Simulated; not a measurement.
# ThAu2Si2 (ThCr2Si2 type): Hubbard U from linear response, part 2 of 4

Aim: compute U for the open shells of ThAu2Si2 (ThCr2Si2 type) from the response of their occupations, under several protocols, and apply it.

DFT with U by linear response, scalar-relativistic, plane waves, PAW. The steps go on from the part before.

## Step 3: PBE, self-consistent, started from U = 0, 2×2×2 q-mesh, all-electron orthogonalised atomic projectors

File input.yaml:

```yaml
crystal:
  lattice:
    - [-2.1687822965, 2.1687822965, 5.0724531307]
    - [2.1687822965, -2.1687822965, 5.0724531307]
    - [2.1687822965, 2.1687822965, -5.0724531307]
  atoms:
    - { symbol: Th, position: [0.0, 0.0, 0.0] }
    - { symbol: Au, position: [0.75, 0.25, 0.5] }
    - { symbol: Au, position: [0.25, 0.75, 0.5] }
    - { symbol: Si, position: [0.3861536168, 0.3861536168, 0.0] }
    - { symbol: Si, position: [0.6138463832, 0.6138463832, 0.0] }
basis:
  ecutwfc: 420
  ecutrho_ratio: 4
kpoints:
  mp_grid: { grid: [8, 8, 8] }
hamiltonian:
  xc: pbe
  hubbard:
    sites: [{ species: Th, l: f, u_eff: self-consistent }]
    lr: { qmesh: [2, 2, 2], max_cycles: 8 }
scf:
  occupations: { method: gaussian, width: 0.05 }
output:
  forces: true
  stress: true
  eigenvalues: true
  populations: true
  hubbard: { sites: [{ species: Th, l: f }] }
  dos: { projected: true, de: 0.02 }
  write_density: true
  write_potential: true
  elf: true
  volumetric_format: npy
```

Command:

```console
> dft run input.yaml --threads 8 --pin off --max-ram 12288MiB --backend cpu --events-out ev --progress --plain --runs-dir out
```

Standard output:

```text
Warning: output.stress: scf.convergence.dr2_threshold = 1e-7 eV (the SCF's general default) is looser than the 5e-10 eV advised for a printed stress (1e-10 eV for each atom of the cell: 5). What an SCF threshold leaves in a stress goes as its square root, and in the free energy as the threshold itself, and one threshold admits the most on a small cell: of the crystals measured, under no hybrid functional and no lock of the moments, on runs that ended without the residual-converged pass, on stresses that held no estimate of that error, the worst erred by over 100 MPa in a component at 1e-7 eV an atom and by under 5 at 1e-10. Set scf.convergence.dr2_threshold to 5e-10 eV or tighter. The threshold is an SCF's pass mark: one that does not reach it within its budget of iterations ends unconverged, or closes short of it on a stop that the run arms, and scf.convergence.dr2_threshold's page says what that costs each kind of run
Warning: RAYON_NUM_THREADS=8 ignored (pool sized by the plan → 8); use --threads N
Th: projections on atomic orbitals take those of the free atom [Xe 4f14 5d10] 5f0 6s2 6p6 6d2 7s2, of charge +0.00 (hamiltonian.pseudopotentials.projection_atoms); the dataset's partial waves leave at most 9.8e-5 of an orbital's norm unspanned inside its sphere
Au: projections on atomic orbitals take those of the free atom [Kr 4d10 4f14] 5s2 5p6 5d10 6s1, of charge +0.00 (hamiltonian.pseudopotentials.projection_atoms); the dataset's partial waves leave at most 9.9e-5 of an orbital's norm unspanned inside its sphere
Si: projections on atomic orbitals take those of the free atom [Ne] 3s2 3p2, of charge +0.00 (hamiltonian.pseudopotentials.projection_atoms); the dataset's partial waves leave at most 6.1e-8 of an orbital's norm unspanned inside its sphere
Engine: dft, aarch64-unknown-linux-gnu
Pseudopotentials: kind: paw
Pseudopotential: Th, paw, valence charge 12, recommended cutoff 420 eV (normal), Th.paw
Pseudopotential: Au, paw, valence charge 19, recommended cutoff 420 eV (normal), Au.paw
Pseudopotential: Si, paw, valence charge 4, recommended cutoff 420 eV (normal), Si.paw
Functional definition: PBE
  parameter kappa = 0.804
  parameter beta = 0.06672455060314922
  exchange = pbe_x(kappa = kappa, mu = beta*pi^2/3)
  correlation = pbe_c(beta = beta)
davidson cushion auto → on  (block headroom 6 < Hubbard manifold empty extent 7; pin scf.eigensolver.cushion to override)
LR-U cycle 1: input U_eff = [0.000] eV
Crystal: 5 atoms, lattice volume = 95.435 Å³
Basis set: ecut = 420 eV, 1865 PW (Γ), exchange–correlation on 80×80×80 points (8 copies of the dense FFT grid, shifted against one another)
Bands: 35, of which v1, the nominal top of the filled ones, is band 29 counted from 1 (28 counted from 0)
Symmetry: 16 space group operations
Space group: I4/mmm (ITA 139), of the structure as read, at distance tolerance 4.6e-5 Å
k-points: 59 of 512
Non-local potential: Th, projectors of the file, l = 0: 3, l = 1: 2, l = 2: 2, l = 3: 3
Non-local potential: Au, projectors of the file, l = 0: 3, l = 1: 2, l = 2: 2, l = 3: 1
Non-local potential: Si, projectors of the file, l = 0: 2, l = 1: 2, l = 2: 2
PAW form: soft (Blöchl's): semilocal exchange-correlation on the pseudo side does not see the compensation charge
PAW one-centre angular grid: Th, 590 points (default); XC on 64 Gauss nodes
PAW one-centre angular grid: Au, 590 points (default); XC on 64 Gauss nodes
PAW one-centre angular grid: Si, 110 points (default); XC on 64 Gauss nodes
Initial density: superposition of atomic densities (chi_scale 0.1, normalization cell, long waves kept (reshape's long-wave potential 0.00 eV rms))
Initial wavefunctions: pseudopotential atomic-orbital guess
Functional: x = pbe(κ = 0.804, μ = 0.2195149727645171), c = pbe(β = 0.06672455060314922)
SCF iter   1: F=—  HF=-40828.604080 eV  |F-HF|=—  |Δ(HF+E_count)|=         —  Δρ=3.97e-1  dr2=3.96e2  ethr=1.00e-1  ⟨swp⟩=3.6  Hψ=6290  notcnv=0
preconditioner: auto → Kerker (q_TF=auto, 2.511 Å⁻¹)  [metal: Δε(μ)=0.006 eV  Ē_g=6.077 eV  σ=0.050 eV  W_gap=0.07  n_scr=32 (ndim 8)  ℏωp=24.0 eV  f_vac=0.000  D(μ)=12.49/eV (n_scr^D=202)]
SCF iter   2: F=—  HF=-40813.717257 eV  |F-HF|=—  |Δ(HF+E_count)|=    1.49e1  Δρ=1.38e-1  dr2=2.57e1  ethr=1.00e-1  ⟨swp⟩=5.0  Hψ=6537  notcnv=0  defer=2
SCF iter   3: F=—  HF=-40809.568115 eV  |F-HF|=—  |Δ(HF+E_count)|=    4.15e0  Δρ=8.13e-2  dr2=1.02e1  ethr=4.42e-2  ⟨swp⟩=2.3  Hψ=4562  notcnv=0  defer=6
iter 4 solved again at ethr=7.61e-4 eV; its pass at ethr=1.75e-2 eV (dr2=4.41e-1 eV) is discarded
SCF iter   4: F=—  HF=-40806.911446 eV  |F-HF|=—  |Δ(HF+E_count)|=    2.66e0  Δρ=1.69e-2  dr2=4.44e-1  ethr=7.61e-4  ⟨swp⟩=4.3  Hψ=10836  notcnv=0  defer=23
SCF iter   5: F=—  HF=-40806.747029 eV  |F-HF|=—  |Δ(HF+E_count)|=   1.64e-1  Δρ=6.48e-3  dr2=9.72e-2  ethr=7.61e-4  ⟨swp⟩=5.3  Hψ=6075  notcnv=0  defer=3
SCF iter   6: F=—  HF=-40806.740984 eV  |F-HF|=—  |Δ(HF+E_count)|=   6.05e-3  Δρ=3.52e-3  dr2=3.27e-2  ethr=1.68e-4  ⟨swp⟩=3.4  Hψ=4764  notcnv=0
SCF iter   7: F=—  HF=-40806.737105 eV  |F-HF|=—  |Δ(HF+E_count)|=   3.88e-3  Δρ=2.14e-3  dr2=1.14e-2  ethr=5.65e-5  ⟨swp⟩=3.0  Hψ=4604  notcnv=0
SCF iter   8: F=—  HF=-40806.735549 eV  |F-HF|=—  |Δ(HF+E_count)|=   1.56e-3  Δρ=1.07e-3  dr2=2.78e-3  ethr=1.97e-5  ⟨swp⟩=3.2  Hψ=4441  notcnv=0  defer=1
SCF iter   9: F=—  HF=-40806.735099 eV  |F-HF|=—  |Δ(HF+E_count)|=   4.49e-4  Δρ=2.88e-4  dr2=1.96e-4  ethr=4.80e-6  ⟨swp⟩=3.6  Hψ=4787  notcnv=0
[... 6 lines left out ...]
SCF 1 converged in 15 iterations: F = -40806.735079 eV  dr2 = 1.91e-12
NSCF: frozen V_eff on 59 k-points
NSCF: frozen V_eff on 300 k-points
DFPT response loops at q = (0, -0.5, 0) (fractional): preconditioner auto → Kerker (q_TF=auto, 2.511 Å⁻¹) (partly filled bands, converged f_vac=0.000); β = 1.00, the filter's whole step (`scf.mixing.beta` (0.50) is not read by the response loops under this deck's `scf.mixing.preconditioner`; to damp them name `kerker` or `kerker_dos`, under which they read `scf.mixing.beta`, and type it under 1.00, their step now; both keys bind the ground state too); Broyden in place of MSR1
NSCF: frozen V_eff on 190 k-points
DFPT response loops at q = (0, 0, -0.5) (fractional): mixed as the last ones told, above
NSCF: frozen V_eff on 59 k-points
DFPT response loops at q = (0, 0, 0) (fractional): mixed as the last ones told, above
NSCF: frozen V_eff on 118 k-points
DFPT response loops at q = (-0.5, -0.5, -0.5) (fractional): mixed as the last ones told, above
LR-U cycle 1: largest |computed − input| of the U and V asked for = 2.2855 eV
LR-U cycle 2: input U_eff = [2.285] eV
Initial density: handed on by an earlier stage of this run
Initial wavefunctions: pseudopotential atomic-orbital guess (no wavefunctions were taken with the density)
[... 2 lines left out ...]
preconditioner: auto → Kerker (q_TF=auto, 2.511 Å⁻¹)  [metal: Δε(μ)=0.027 eV  Ē_g=9.170 eV  σ=0.050 eV  W_gap=0.30  n_scr=32 (ndim 8)  ℏωp=24.0 eV  f_vac=0.000  D(μ)=1.87/eV (n_scr^D=10)]
[... 10 lines left out ...]
SCF 2 converged in 10 iterations: F = -40806.142849 eV  dr2 = 1.88e-12
NSCF: frozen V_eff on 59 k-points
NSCF: frozen V_eff on 300 k-points
DFPT response loops at q = (0, -0.5, 0) (fractional): mixed as the last ones told, above
NSCF: frozen V_eff on 190 k-points
DFPT response loops at q = (0, 0, -0.5) (fractional): mixed as the last ones told, above
NSCF: frozen V_eff on 59 k-points
DFPT response loops at q = (0, 0, 0) (fractional): mixed as the last ones told, above
NSCF: frozen V_eff on 118 k-points
DFPT response loops at q = (-0.5, -0.5, -0.5) (fractional): mixed as the last ones told, above
LR-U cycle 2: largest |computed − input| of the U and V asked for = 0.3525 eV
LR-U cycle 3: input U_eff = [1.933] eV
[... 2 lines left out ...]
preconditioner: auto → Kerker (q_TF=auto, 2.511 Å⁻¹)  [metal: Δε(μ)=0.018 eV  Ē_g=8.883 eV  σ=0.050 eV  W_gap=0.19  n_scr=32 (ndim 8)  ℏωp=24.0 eV  f_vac=0.000  D(μ)=1.67/eV (n_scr^D=10)]
[... 9 lines left out ...]
SCF 3 converged in 9 iterations: F = -40806.221029 eV  dr2 = 1.63e-12
NSCF: frozen V_eff on 59 k-points
NSCF: frozen V_eff on 300 k-points
DFPT response loops at q = (0, -0.5, 0) (fractional): mixed as the last ones told, above
NSCF: frozen V_eff on 190 k-points
DFPT response loops at q = (0, 0, -0.5) (fractional): mixed as the last ones told, above
NSCF: frozen V_eff on 59 k-points
DFPT response loops at q = (0, 0, 0) (fractional): mixed as the last ones told, above
NSCF: frozen V_eff on 118 k-points
DFPT response loops at q = (-0.5, -0.5, -0.5) (fractional): mixed as the last ones told, above
LR-U cycle 3: largest |computed − input| of the U and V asked for = 0.0502 eV
LR-U cycle 4: input U_eff = [1.983] eV
[... 2 lines left out ...]
preconditioner: auto → Kerker (q_TF=auto, 2.511 Å⁻¹)  [metal: Δε(μ)=0.008 eV  Ē_g=8.927 eV  σ=0.050 eV  W_gap=0.09  n_scr=32 (ndim 8)  ℏωp=24.0 eV  f_vac=0.000  D(μ)=1.69/eV (n_scr^D=10)]
[... 7 lines left out ...]
SCF 4 converged in 7 iterations: F = -40806.209608 eV  dr2 = 8.60e-12
NSCF: frozen V_eff on 59 k-points
NSCF: frozen V_eff on 300 k-points
DFPT response loops at q = (0, -0.5, 0) (fractional): mixed as the last ones told, above
NSCF: frozen V_eff on 190 k-points
DFPT response loops at q = (0, 0, -0.5) (fractional): mixed as the last ones told, above
NSCF: frozen V_eff on 59 k-points
DFPT response loops at q = (0, 0, 0) (fractional): mixed as the last ones told, above
NSCF: frozen V_eff on 118 k-points
DFPT response loops at q = (-0.5, -0.5, -0.5) (fractional): mixed as the last ones told, above
LR-U cycle 4: largest |computed − input| of the U and V asked for = 0.0069 eV
LR-U result after 4 cycle(s), on the 2×2×2 q mesh at shift [0, 0, 0]:
  orbit [0]: n₀ = 0.4708, χ₀ = -0.2502 eV⁻¹, χ = -0.1673 eV⁻¹, U = 1.976 eV (written back: yes)
  q = [0.0000, 0.0000, 0.0000], weight 0.1250: sites [0] shifted on 59 pairs of k-points with 35 bands, 5 passes, the loops' stops and last bands leave some 8.1e-5 eV⁻¹ in χ
  q = [0.0000, 0.0000, -0.5000], weight 0.2500: sites [0] shifted on 95 pairs of k-points with 35 bands, 5 passes, the loops' stops and last bands leave some 7.0e-5 eV⁻¹ in χ
  q = [0.0000, -0.5000, 0.0000], weight 0.5000: sites [0] shifted on 150 pairs of k-points with 35 bands, 5 passes, the loops' stops and last bands leave some 7.5e-5 eV⁻¹ in χ
  q = [-0.5000, -0.5000, -0.5000], weight 0.1250: sites [0] shifted on 59 pairs of k-points with 35 bands, 5 passes, the loops' stops and last bands leave some 8.0e-5 eV⁻¹ in χ
SCF iter   1: F=—  HF=-40824.249261 eV  |F-HF|=—  |Δ(HF+E_count)|=         —  Δρ=3.03e-1  dr2=2.27e2  ethr=3.10e-3  ⟨swp⟩=5.6  Hψ=7741  notcnv=0
preconditioner: auto → Kerker (q_TF=auto, 2.511 Å⁻¹)  [metal: Δε(μ)=0.010 eV  Ē_g=6.605 eV  σ=0.050 eV  W_gap=0.11  n_scr=32 (ndim 8)  ℏωp=24.0 eV  f_vac=0.000  D(μ)=9.95/eV (n_scr^D=122)]
SCF iter   2: F=—  HF=-40808.367925 eV  |F-HF|=—  |Δ(HF+E_count)|=    1.59e1  Δρ=9.27e-2  dr2=9.62e0  ethr=3.10e-3  ⟨swp⟩=6.2  Hψ=6847  notcnv=0  defer=27
preconditioner: auto → Resta (q_TF=auto, 2.511 Å⁻¹)  ε∞=6.9  [insulator: Δε(μ)=0.078 eV  Ē_g=9.875 eV  σ=0.050 eV  W_gap=0.64  n_scr=32 (ndim 8)  ℏωp=24.0 eV  f_vac=0.000  D(μ)=1.01/eV (n_scr^D=2)  ε∞_Penn≈6.9]
SCF iter   3: F=—  HF=-40806.892195 eV  |F-HF|=—  |Δ(HF+E_count)|=    1.48e0  Δρ=4.81e-2  dr2=2.91e0  ethr=3.10e-3  ⟨swp⟩=3.5  Hψ=4738  notcnv=0  defer=76
SCF iter   4: F=—  HF=-40806.230678 eV  |F-HF|=—  |Δ(HF+E_count)|=   6.62e-1  Δρ=6.77e-3  dr2=4.05e-2  ethr=3.10e-3  ⟨swp⟩=4.8  Hψ=5258  notcnv=0  defer=85
SCF iter   5: F=—  HF=-40806.211495 eV  |F-HF|=—  |Δ(HF+E_count)|=   1.92e-2  Δρ=1.75e-3  dr2=2.82e-3  ethr=6.98e-5  ⟨swp⟩=4.0  Hψ=3838  notcnv=0  defer=86
SCF iter   6: F=—  HF=-40806.211199 eV  |F-HF|=—  |Δ(HF+E_count)|=   2.96e-4  Δρ=4.34e-4  dr2=2.65e-4  ethr=4.87e-6  ⟨swp⟩=2.2  Hψ=3585  notcnv=0  defer=84
SCF iter   7: F=—  HF=-40806.211168 eV  |F-HF|=—  |Δ(HF+E_count)|=   3.12e-5  Δρ=1.05e-4  dr2=2.40e-5  ethr=4.57e-7  ⟨swp⟩=2.6  Hψ=3038  notcnv=0  defer=84
SCF iter   8: F=—  HF=-40806.211162 eV  |F-HF|=—  |Δ(HF+E_count)|=   6.17e-6  Δρ=4.61e-5  dr2=5.00e-6  ethr=4.14e-8  ⟨swp⟩=1.8  Hψ=2469  notcnv=0  defer=84
SCF iter   9: F=—  HF=-40806.211161 eV  |F-HF|=—  |Δ(HF+E_count)|=   8.89e-7  Δρ=1.49e-5  dr2=5.61e-7  ethr=8.63e-9  ⟨swp⟩=2.2  Hψ=2724  notcnv=0  defer=84
SCF iter  10: F=-40806.211161 eV  HF=-40806.211161 eV  |F-HF|=1.80e-9  |Δ(HF+E_count)|=   1.22e-7  Δρ=1.19e-6  dr2=2.32e-9  ethr=1.72e-10  ⟨swp⟩=18.5  Hψ=17208  notcnv=0
SCF 5 converged in 10 iterations: F = -40806.211161 eV  dr2 = 2.32e-9
  Residual-converged pass: ⟨swp⟩=1.0  Hψ=2302  notcnv=0  max |occ|·‖R‖ = 7.1e-9 eV (tolerance 1.0e-8 eV)  dr2=2.32e-9  dr2_onsite=1.70e-10  max |Δocc| = 8.6e-10
SCF converged after 10 iterations
Free energy (F): -40806.211161 eV
Harris-Foulkes:  -40806.211161 eV  (|F-HF|=1.80e-9)
Internal energy: -40806.209049 eV  (E = F + TS)
E sigma→0 (E₀):  -40806.210105 eV
Entropy (-TS):   -0.002112 eV (-0.422 meV/atom)
Fermi energy:    16.667515 eV
--- Per-component energies (eV) ---
  E_band       = -538.361519
  E_kinetic    = 1517.122019
  E_local      = -5666.837267  (includes V_loc(G=0)·N_el)
  E_nonlocal   = 348.905920
  E_hartree    = 2429.302033
  E_xc         = -959.602205
  E_vxc        = -827.522467  (∫ρ·V_xc dr)
  E_hubbard    = 0.448030  (on-site DFT+U / exact-exchange correction)
  E_vhub       = 0.430301  (the Hubbard potential's part of the band-sum identity)
  E_paw        = -32483.358907  (= ΣΔE_a)
  E_vpaw       = -769.070723  (= ΣTr[D̂ρ^β])
  E_aug_tail   = 0.002777  (compensation charges beyond the density's cutoff)
  E_ewald      = -5992.191448
  E_smearing   = -0.002112  (= −TS)
  E_closure    = -0.000000  (closes the sum)
  Σ components = -40806.211161   (vs F -40806.211161, Δ=0.00e0)
--- Forces (eV/Å), atoms counted from 1 ---
  atom   1  Th     0.00000000     0.00000000    -0.00000000
  atom   2  Au     0.00000000     0.00000000     0.00000000
  atom   3  Au    -0.00000000    -0.00000000     0.00000000
  atom   4  Si     0.00000000    -0.00000000    -0.02755920
  atom   5  Si    -0.00000000    -0.00000000     0.02755920
  max |Σ_I F_I| component: 5.20e-17 eV/Å
--- Stress (GPa, compression-positive) ---
        2.434992       0.000000      -0.000000
        0.000000       2.434992       0.000000
        0.000000       0.000000       3.122838
  P = ⅓ Tr σ = 2.6643 GPa (26.643 kbar)
--- Band table (eV; the first three rows and the last of 59) ---
  k-point 0: bands = ["-90.2668", "-90.2630", "-41.7157", "-41.7157", "-41.7106", "-41.7011", "-41.6645", "-41.6645", "-23.9521", "-1.9096", "-1.7194", "-1.7194", "4.7243", "7.6589", "8.7750", "9.7126", "9.9633", "9.9633", "11.3051", "11.3051", "11.4054", "12.0385", "12.0659", "12.5248", "13.0272", "13.8162", "13.8162", "14.5744", "16.0847", "16.0847", "16.6125", "18.1336", "18.5729", "18.8663", "18.9117"]
  k-point 1: bands = ["-90.2665", "-90.2634", "-41.7165", "-41.7099", "-41.7076", "-41.7018", "-41.6728", "-41.6639", "-23.9502", "-1.9029", "-1.7760", "-1.7523", "5.0419", "7.7493", "8.9922", "9.6367", "9.9793", "10.1228", "10.9459", "11.1721", "11.3689", "11.8569", "11.9986", "12.0510", "12.5068", "13.8520", "14.3059", "14.4151", "15.1884", "16.6721", "17.5920", "18.3808", "18.5598", "18.8752", "18.9018"]
  k-point 2: bands = ["-90.2658", "-90.2642", "-41.7183", "-41.7082", "-41.7034", "-41.6928", "-41.6879", "-41.6623", "-23.9455", "-1.8873", "-1.8824", "-1.8302", "5.7523", "7.9493", "8.8929", "9.8507", "10.1964", "10.4377", "10.5366", "10.5395", "11.1905", "11.4847", "11.5156", "11.7206", "12.4503", "13.8108", "14.2802", "14.6379", "14.7094", "17.7531", "18.2323", "18.5171", "18.5761", "18.5915", "18.6815"]
  k-point 58: bands = ["-90.2667", "-90.2638", "-41.7154", "-41.7154", "-41.7108", "-41.7006", "-41.6646", "-41.6646", "-23.9512", "-2.0046", "-1.7114", "-1.7114", "5.9518", "6.2963", "9.1484", "9.7341", "9.7341", "9.7362", "10.5884", "10.8538", "11.1617", "11.1617", "12.0390", "13.0270", "14.2584", "14.2584", "15.2112", "15.2236", "17.7161", "17.7623", "17.8218", "17.9642", "17.9642", "18.5588", "18.6996"]
Occupation matrices written to <dir>
--- Löwdin populations: 5 sites ---
  site symbol       q [e]
     0     Th     12.0199
     1     Au     18.3449
     2     Au     18.3449
     3     Si      4.4083
     4     Si      4.4083
  spilling = 0.008166 (of n_electrons = 58.000000)
--- Occupation matrices: 1 shell (run DFT+U table (all-electron-ortho-atomic); ε = 2.48e-4) ---
  Th0 f_5F: site group D4h (4/mmm)
  Th0 f_5F -      Tr n = 0.2357  λ = 0.019 0.019 0.023 0.034 0.046 0.046 0.048  [2× xz2 0.31 Eu(1.00) | z3 1.00 A2u(1.00) | xyz 1.00 B1u(1.00) | 2× x(x2-3y2) 0.31 Eu(1.00) | z(x2-y2) 1.00 B2u(1.00)]
  Tr n, λ and their labels are of the run-group-symmetrised matrices; stabiliser: 32 of 32 elements of G0×{1,Θ} (closed), max defect 1.4e-16 at τ = 5.3e-5
```

Wall time 2.2 min (8 threads of Arm Neoverse V2, shared host); peak memory 1.5 GiB.

Read off: volume 19.087 Å³/atom, pressure 2.66 GPa, a metal on this mesh.

U = χ0⁻¹ − χ⁻¹ is taken from the full response matrices; their on-site elements and the result:

```
shell on atoms  occupation in the state that responds  χ0 (1/eV)  χ (1/eV)  U (eV)
          Th 1                                   0.47      -0.25    -0.167    1.98
```

It took 4 cycles of U.

Counts of states by energy window, in eV from the Fermi level:

```
from  to  total  Au 5d  Si 3p  Th 6d  Th 5f
  -7  -6   6.75   5.12   0.92   0.27   0.03
  -6  -5   9.81   8.30   0.74   0.28   0.05
  -5  -4   2.66   1.74   0.49   0.10   0.02
  -4  -3   1.43   0.46   0.43   0.22   0.02
  -3  -2   3.54   0.97   1.31   0.71   0.06
  -2  -1   2.10   0.39   0.71   0.61   0.10
  -1   0   1.44   0.19   0.43   0.43   0.16
   0   1   2.57   0.15   0.32   0.79   0.62
```

Below -7 eV the file holds 4.2 more states, down to its end at -10 eV.

The projection uses the shells of the potentials' files: it has no valence p orbitals on Au, so such weight is missing from the shares.

[end of part 2 of 4]
